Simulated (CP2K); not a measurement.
# Pade/SZV-MOLOPT-SR-GTH (core potential) run of GeO (SMILES [O]=[Ge])

What is the vertical ionisation energy of GeO at Pade/SZV-MOLOPT-SR-GTH (core potential)? 

Program for the calculation: CP2K 2026.2.

11 further runs of the same task are left out: 11 that didn't finish.

## (1) The structure to begin with

The species is GeO (2 atoms), meant as a singlet with charge 0. As SMILES, `[O]=[Ge]`. The coordinates come from a PBE0-D4/def2-TZVP relaxation.

Bond lengths: O1–Ge2 1.623 Å.

## (2) The energy at Pade/SZV-MOLOPT-SR-GTH (core potential)

The input, run.inp:

```
&GLOBAL
    PROJECT_NAME run
    RUN_TYPE ENERGY
    PRINT_LEVEL MEDIUM
&END GLOBAL

&FORCE_EVAL
    METHOD QUICKSTEP
    &DFT
        BASIS_SET_FILE_NAME BASIS_MOLOPT
        POTENTIAL_FILE_NAME GTH_POTENTIALS
        ! Quickstep
        &QS
            METHOD GPW
            EPS_DEFAULT 1.0E-10
        &END QS
        &MGRID
            CUTOFF 400
            REL_CUTOFF 50
            NGRIDS 4
        &END MGRID
        &POISSON
            PERIODIC NONE
            POISSON_SOLVER MULTIPOLE
        &END POISSON
        ! self-consistent field
        &SCF
            SCF_GUESS ATOMIC
            EPS_SCF 1.0E-06
            MAX_SCF 150
            ADDED_MOS 5
            &DIAGONALIZATION
                ALGORITHM STANDARD
            &END DIAGONALIZATION
            &MIXING
                METHOD BROYDEN_MIXING
                ALPHA 0.3
                NBUFFER 4
            &END MIXING
        &END SCF
        &XC
            &XC_FUNCTIONAL PADE
            &END XC_FUNCTIONAL
        &END XC
        &PRINT
            &MOMENTS
                PERIODIC F
                REFERENCE COM
                MAX_MOMENT 1
            &END MOMENTS
            &MO ON
                ENERGIES T
                OCCUPATION_NUMBERS T
                NDIGITS 6
                &EACH
                    QS_SCF 0
                &END EACH
                ADD_LAST NUMERIC
            &END MO
            &HIRSHFELD OFF
            &END HIRSHFELD
        &END PRINT
    &END DFT
    ! structure
    &SUBSYS
        ! vacuum box
        &CELL
            ABC 7 7 8.6
            PERIODIC NONE
        &END CELL
        &COORD
            O      3.500000     3.500000     3.488715
            Ge     3.500000     3.500000     5.111285
        &END COORD
        &KIND O
            BASIS_SET SZV-MOLOPT-SR-GTH-q6
            POTENTIAL GTH-PADE-q6
        &END KIND
        &KIND Ge
            BASIS_SET SZV-MOLOPT-SR-GTH-q4
            POTENTIAL GTH-PADE-q4
        &END KIND
    &END SUBSYS
&END FORCE_EVAL
```

Command:

```sh
OMP_NUM_THREADS=1 cp2k.psmp -i run.inp > run.out 2>&1
```

The program printed:

```text
CP2K| version string:                                       CP2K version 2026.2
[...]
 GLOBAL| Method name                                                        CP2K
[...]
 GLOBAL| Run type                                                         ENERGY
[...]
 *** WARNING in qs_environment.F:2210 :: More added MOs requested than     ***
 *** available. The full set of unoccupied MOs will be used. Use           ***
 *** 'ADDED_MOS -1' to always use all available MOs and to get rid of this ***
[...]
 DFT| Spin restricted Kohn-Sham (RKS) calculation                            RKS
 DFT| Multiplicity                                                             1
[...]
 DFT| Charge                                                                   0
[...]
 FUNCTIONAL| PADE:
 QS| Method:                                                                 GPW
[...]
 QS| Density cutoff [a.u.]:                                                200.0
[...]
 QS| Relative density cutoff [a.u.]:                                        25.0
[...]
                             - Atoms:                                          2
[...]
                             - Spherical basis functions:                      8
[...]
 Number of electrons:                                                         10
[...]
     1 NoMix/Diag. 0.30E+00    0.1     0.63443862       -19.6496021844 -1.96E+01
[...]
    20 Broy./Diag. 0.30E+00    0.2     0.00000044       -19.8479671280 -4.88E-06
  *** SCF run converged in    20 steps ***
[...]
  Overlap energy of the core charge distribution:               0.00000191864863
  Self energy of the core charge distribution:                -49.37030682888356
  Core Hamiltonian energy:                                     14.03097393411318
  Hartree energy:                                              20.04465701933794
  Exchange-correlation energy:                                 -4.55329317123076
  Total energy:                                               -19.84796712801457
[...]
                     Mulliken Population Analysis
 #  Atom  Element  Kind  Atomic population                           Net charge
       1     O        1          6.608070                             -0.608070
       2     Ge       2          3.391930                              0.608070
 # Total charge                             10.000000                 -0.000000
[...]
  Dipole moment [Debye]
    X=  0.7422527E-10 Y=  0.7422693E-10 Z=  0.2884630E+01  Total=      2.8846301
 ENERGY| Total FORCE_EVAL ( QS ) energy [hartree]            -19.847967128014570
[...]
```

Run time: 5.1 s. Hardware: 1 thread of Arm Neoverse V1, shared host; peak memory 0.58 GiB.

## (3) The doublet cation at the same level

The input, qs.inp:

```
&FORCE_EVAL
  METHOD Quickstep
  &DFT
    BASIS_SET_FILE_NAME BASIS_MOLOPT
    POTENTIAL_FILE_NAME GTH_POTENTIALS
    CHARGE 1
    MULTIPLICITY 2
    SPIN_POLARIZED T
    # Quickstep
    &QS
      METHOD GPW
      EPS_DEFAULT 1.0E-10
    &END QS
    # plane-wave cutoff in Ry
    &MGRID
      CUTOFF 400
      REL_CUTOFF 50
      NGRIDS 4
    &END MGRID
    # no periodic images
    &POISSON
      PERIODIC NONE
      POISSON_SOLVER MULTIPOLE
    &END POISSON
    &SCF
      SCF_GUESS ATOMIC
      EPS_SCF 1.0E-06
      MAX_SCF 40
      &OT ON
        MINIMIZER DIIS
        PRECONDITIONER FULL_SINGLE_INVERSE
      &END OT
      &OUTER_SCF
        EPS_SCF 1.0E-06
        MAX_SCF 8
      &END OUTER_SCF
    &END SCF
    # exchange and correlation
    &XC
      &XC_FUNCTIONAL PADE
      &END XC_FUNCTIONAL
    &END XC
    &PRINT
      &MOMENTS
        PERIODIC F
        REFERENCE COM
        MAX_MOMENT 1
      &END MOMENTS
      &MO_CUBES
        NLUMO 1
        NHOMO -1
        WRITE_CUBE F
      &END MO_CUBES
      &HIRSHFELD OFF
      &END HIRSHFELD
    &END PRINT
  &END DFT
  &SUBSYS
    &CELL
      ABC [angstrom] 7 7 8.6
      PERIODIC NONE
    &END CELL
    &COORD
      O      0.000000     0.000000    -0.023040
      Ge     0.000000     0.000000     1.599530
    &END COORD
    &TOPOLOGY
      &CENTER_COORDINATES
      &END CENTER_COORDINATES
    &END TOPOLOGY
    &KIND O
      BASIS_SET SZV-MOLOPT-SR-GTH-q6
      POTENTIAL GTH-PADE-q6
    &END KIND
    &KIND Ge
      BASIS_SET SZV-MOLOPT-SR-GTH-q4
      POTENTIAL GTH-PADE-q4
    &END KIND
  &END SUBSYS
&END FORCE_EVAL

&GLOBAL
  PROJECT qs
  RUN_TYPE ENERGY
  PRINT_LEVEL MEDIUM
&END GLOBAL
```

Command:

```sh
OMP_NUM_THREADS=1 cp2k.psmp -i qs.inp > qs.out 2>&1
```

The program printed:

```text
CP2K| version string:                                       CP2K version 2026.2
[...]
 GLOBAL| Method name                                                        CP2K
[...]
 GLOBAL| Run type                                                         ENERGY
[...]
 DFT| Spin unrestricted (spin-polarized) Kohn-Sham calculation               UKS
 DFT| Multiplicity                                                             2
[...]
 DFT| Charge                                                                   1
[...]
 FUNCTIONAL| PADE:
 QS| Method:                                                                 GPW
[...]
 QS| Density cutoff [a.u.]:                                                200.0
[...]
 QS| Relative density cutoff [a.u.]:                                        25.0
[...]
                             - Atoms:                                          2
[...]
                             - Spherical basis functions:                      8
[...]
 Number of electrons:                                                          5
[...]
     1 OT DIIS     0.80E-01    0.3     0.19857217       -19.2136020757 -1.92E+01
[...]
    31 OT DIIS     0.80E-01    0.4     0.00000098       -19.4668314814 -1.06E-10
  *** SCF run converged in    31 steps ***
[...]
  Overlap energy of the core charge distribution:               0.00000191864863
  Self energy of the core charge distribution:                -49.37030682888356
  Core Hamiltonian energy:                                     13.06104502023661
  Hartree energy:                                              20.96782152371905
  Exchange-correlation energy:                                 -4.12539311510470
  Total energy:                                               -19.46683148138396
[...]
                     Mulliken Population Analysis
 #  Atom  Element  Kind  Atomic population (alpha,beta) Net charge  Spin moment
       1     O        1         3.486274     2.874934    -0.361209     0.611340
       2     Ge       2         1.513726     1.125066     1.361209     0.388660
 # Total charge and spin        5.000000     4.000000     1.000000     1.000000
[...]
  Dipole moment [Debye]
    X= -0.7767201E-05 Y= -0.7151951E-05 Z=  0.3027093E+01  Total=      3.0270931
[...]
 HOMO - LUMO gap [eV] :    0.898259
 ENERGY| Total FORCE_EVAL ( QS ) energy [hartree]            -19.466831481383963
[...]
```

Wall time 13 s (1 thread of Arm Neoverse V1, shared host); peak memory 0.45 GiB.

## (4) What came out

Level: Pade/SZV-MOLOPT-SR-GTH (core potential).

```
                                          quantity         value
                         singlet GeO: total energy  -19.84797 Eh
                        singlet GeO: dipole moment        2.88 D
                          singlet GeO: HOMO energy      -5.44 eV
                          singlet GeO: LUMO energy      -0.89 eV
                        singlet GeO: HOMO–LUMO gap       4.55 eV
                      doublet cation: total energy  -19.46683 Eh
doublet cation: HOMO energy (highest over α and β)     -16.10 eV
 doublet cation: LUMO energy (lowest over α and β)     -15.20 eV
                              doublet cation: ⟨S²⟩         0.753
vertical ionisation energy (to the doublet cation)     10.371 eV
```

What this shows: Removing an electron at fixed nuclei costs 10.37 eV (239 kcal/mol). −ε(HOMO) before ionisation, 5.44 eV, is 4.93 eV below this ionisation energy. In a minimal basis such a difference can be off by several eV, whatever the method.
